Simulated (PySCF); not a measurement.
# C₅H₉B: a tour of settings, part 2 of 2

PySCF 2.14.0. Atoms count from 0. The steps go on from the part before.

**5. Shielding tensors: B97-D/aug-pcSseg-1**

What the job is given:

```
{"job": {"kind": "nmr", "xc": "B97-D", "basis": "aug-pcSseg-1", "pop": false, "scf": {"max_cycle": 2}}, "charge": 0, "multiplicity": 1}
B      2.836655     0.635843    -0.132680
C      1.360778     0.487660     0.259465
C      0.454358    -0.165870    -0.495752
C     -0.954271    -0.349609    -0.198847
C     -1.728213    -1.027008    -1.051570
C     -1.510321     0.229558     1.067663
H      3.224419     0.169143    -1.133943
H      3.577201     1.214151     0.565633
H      1.006832     0.923514     1.187397
H      0.782160    -0.611169    -1.427954
H     -1.334740    -1.446143    -1.962439
H     -2.777557    -1.185143    -0.868038
H     -1.000060    -0.192255     1.932254
H     -1.369127     1.309161     1.084485
H     -2.572527     0.016157     1.152414
```

Method: GIAO B97-D/aug-pcSseg-1 NMR shielding, non-relativistic, gas phase.

What it wrote:

```text
final grid: 115600 points
cycle   1  E = -220.4704180619  dE =  3.376e-01  |g| = 5.266e-01  |ddm| = 1.178e+01
cycle   2  E = -220.3975620024  dE =  7.286e-02  |g| = 7.216e-01  |ddm| = 4.238e+00
SCF not converged, last energy = -220.3975620024
```

It took 14 s on 1 thread of Arm Neoverse N1, shared host; peak memory 0.67 GiB.

Diagnosis: The cap of 2 cycles ended the SCF at a gradient of 7.2e-01. The remedy is to raise the cap. Numbers printed on the way are no properties of the molecule.

**6. Shielding tensors: OPBE/6-311+G(2d,p)**

Settings changed since step 5:

```diff
@@ -1,2 +1,2 @@
-{"job": {"kind": "nmr", "xc": "B97-D", "basis": "aug-pcSseg-1", "pop": false, "scf": {"max_cycle": 2}}, "charge": 0, "multiplicity": 1}
+{"job": {"kind": "nmr", "xc": "OPBE", "basis": "6-311+G(2d,p)", "pop": true, "scf": {"damp": 2.0, "max_cycle": 65}}, "charge": 0, "multiplicity": 1}
 B      2.836655     0.635843    -0.132680
```

Level: GIAO OPBE/6-311+G(2d,p) NMR shielding, non-relativistic, gas phase.

What it wrote:

```text
damping 2.00 in the first 6 cycles
final grid: 115600 points
cycle   1  E = -220.6223062103  dE =  3.374e-01  |g| = 4.933e-01  |ddm| = 3.959e+00
cycle   2  E = -220.0103535363  dE =  6.120e-01  |g| = 1.570e+00  |ddm| = 1.986e+00
cycle   3  E = -215.2000444287  dE =  4.810e+00  |g| = 4.810e+00  |ddm| = 8.896e+00
cycle   4  E = -173.5004908093  dE =  4.170e+01  |g| = 1.390e+01  |ddm| = 7.412e+01
cycle   5  E = -50.3025001673  dE =  1.232e+02  |g| = 2.046e+01  |ddm| = 1.912e+02
cycle   6  E = -57.3850740348  dE = -7.083e+00  |g| = 1.981e+01  |ddm| = 1.961e+02
cycle   7  E = -24.1572310891  dE =  3.323e+01  |g| = 2.281e+01  |ddm| = 2.156e+02
cycle   8  E = -136.2258396400  dE = -1.121e+02  |g| = 1.443e+01  |ddm| = 3.489e+02
cycle   9  E = -160.8344845188  dE = -2.461e+01  |g| = 1.053e+01  |ddm| = 3.586e+02
cycle  10  E = -169.9319117742  dE = -9.097e+00  |g| = 1.094e+01  |ddm| = 1.216e+02
cycle  11  E = -214.5148040972  dE = -4.458e+01  |g| = 2.954e+00  |ddm| = 1.723e+02
cycle  12  E = -177.9873627843  dE =  3.653e+01  |g| = 8.885e+00  |ddm| = 3.191e+02
cycle  13  E = -214.7150140824  dE = -3.673e+01  |g| = 4.012e+00  |ddm| = 3.092e+02
cycle  14  E = -218.7154240658  dE = -4.000e+00  |g| = 2.080e+00  |ddm| = 1.350e+01
cycle  15  E = -220.3796579999  dE = -1.664e+00  |g| = 9.831e-01  |ddm| = 3.810e+00
cycle  16  E = -220.6811436221  dE = -3.015e-01  |g| = 2.383e-01  |ddm| = 2.013e+00
cycle  17  E = -220.6802000352  dE =  9.436e-04  |g| = 2.462e-01  |ddm| = 6.547e-01
cycle  18  E = -220.6916609816  dE = -1.146e-02  |g| = 1.243e-01  |ddm| = 3.816e-01
cycle  19  E = -220.6972165255  dE = -5.556e-03  |g| = 2.421e-02  |ddm| = 1.597e-01
cycle  20  E = -220.6974012942  dE = -1.848e-04  |g| = 1.011e-02  |ddm| = 1.071e-01
cycle  21  E = -220.6974242264  dE = -2.293e-05  |g| = 3.852e-03  |ddm| = 2.436e-02
cycle  22  E = -220.6974282701  dE = -4.044e-06  |g| = 1.730e-03  |ddm| = 6.075e-03
cycle  23  E = -220.6974290670  dE = -7.969e-07  |g| = 3.233e-04  |ddm| = 2.713e-03
cycle  24  E = -220.6974290941  dE = -2.703e-08  |g| = 8.458e-05  |ddm| = 1.047e-03
cycle  25  E = -220.6974290959  dE = -1.844e-09  |g| = 2.750e-05  |ddm| = 3.142e-04
cycle  26  E = -220.6974290961  dE = -2.086e-10  |g| = 1.089e-05  |ddm| = 6.278e-05
converged SCF energy = -220.6974290961

GIAO shielding tensors (ppm)
atom      isotropic    diamagn.    paramagn.     s11        s22        s33       span
  0 B       39.662     195.649    -155.986     -9.062     -2.708    130.757    139.818
  1 C       57.247     260.877    -203.630    -41.400     27.952    185.190    226.590
  2 C       28.117     253.405    -225.287    -61.112     14.212    131.252    192.364
  3 C       45.594     244.474    -198.880    -53.718     26.895    163.605    217.323
  4 C       62.220     257.696    -195.477    -26.580     65.019    148.220    174.800
  5 C      170.186     254.538     -84.353    160.720    162.538    187.300     26.580
  6 H       24.846      28.740      -3.893     18.529     27.882     28.129      9.600
  7 H       24.770      28.843      -4.073     19.422     27.221     27.669      8.247
  8 H       24.461      36.354     -11.893     19.571     24.246     29.567      9.996
  9 H       24.069      29.508      -5.439     20.931     23.526     27.750      6.819
 10 H       25.959      32.544      -6.585     23.578     25.369     28.931      5.354
 11 H       25.876      31.966      -6.090     23.048     25.118     29.463      6.415
 12 H       29.733      34.432      -4.699     26.170     28.280     34.749      8.579
 13 H       29.731      34.440      -4.709     26.157     28.302     34.736      8.579
 14 H       29.938      33.058      -3.120     26.311     29.441     34.060      7.749
```

Run time: 1.7 min. Hardware: 1 thread of Arm Neoverse N1, shared host; peak memory 0.76 GiB.

Despite a damping factor outside the range 0 to 1, the SCF converged in 26 cycles.

Key values: δ C2 162.1, C3 144.6, C1 132.9, C4 128.0, H9 7.80, H8 7.41 ppm.

**7. Run by run: NMR shifts**

Shifts (ppm) of some atoms, chosen among heavy atoms and hydrogens apart, with basis size and wall time:

| run | C2 | C3 | C1 | C4 | C5 | H9 | H8 | functions | time |
| --- | --- | --- | --- | --- | --- | --- | --- | --- | --- |
| PBE0/pcSseg-1 | 174.8 | 152.4 | 141.7 | 136.9 | 21.1 | 7.50 | 7.22 | 147 | 35 s |
| OPBE/6-311+G(2d,p) | 162.1 | 144.6 | 132.9 | 128.0 | 20.0 | 7.80 | 7.41 | 216 | 1.7 min |

**8. What came out**

What follows sums up all 2 parts.

```
                                                              quantity                                            value
                                13C shifts against TMS (PBE0/pcSseg-1)             174.8, 152.4, 141.7, 136.9, 21.1 ppm
1H shifts against TMS (PBE0/pcSseg-1, means over atoms taken as alike)           7.50, 7.22, 6.96, 5.99, 5.84, 2.10 ppm
                           11B shifts against BF3·OEt2 (PBE0/pcSseg-1)                                         70.7 ppm
                                 surface potential, least and greatest                               -0.57 V and 0.98 V
                                       lowest singlet (PBE0/def2-SVPD)                      4.69 eV (264 nm), f = 0.585
                                                        lowest triplet                                          2.68 eV
                        largest coupling of the table (X3LYP/pcSseg-1)                         1J(C,H) C4–H11, 166.8 Hz
                                              range of the shift of C2                               162.1 to 174.8 ppm
                                         property runs in this session  5, of which 1 failed and 0 gave unsound results
```

**Reading.** Single values in the summary come from the first run of each kind that ended normally (PBE0/pcSseg-1; PBE0/def2-SVPD; X3LYP/pcSseg-1), which need not be the best level. By nearest atom (PBE0/pcSseg-1), the HOMO sits on C1, C4 about 26 % each; C3 16 % and the LUMO on B0 27 %; C2 20 %. The lowest singlet, at 4.69 eV, is HOMO→LUMO 0.97 and is bright. The lowest triplet lies 2.02 eV below the lowest singlet (triplets in Tamm-Dancoff, singlets in full TDDFT). In the run at X3LYP/pcSseg-1, the largest coupling of the table is C4–H11, 166.8 Hz, of which the Fermi-contact term gives 165.7 Hz. Couplings across rotatable bonds belong to this one conformer; where others are populated, the observed values are averages. Among the atoms with a shift in every run: In ppm, C2 moves most: its shift spreads over 12.7 ppm, from 162.1 (OPBE/6-311+G(2d,p)) to 174.8 (PBE0/pcSseg-1). Couplings from bases without tight functions are rough.
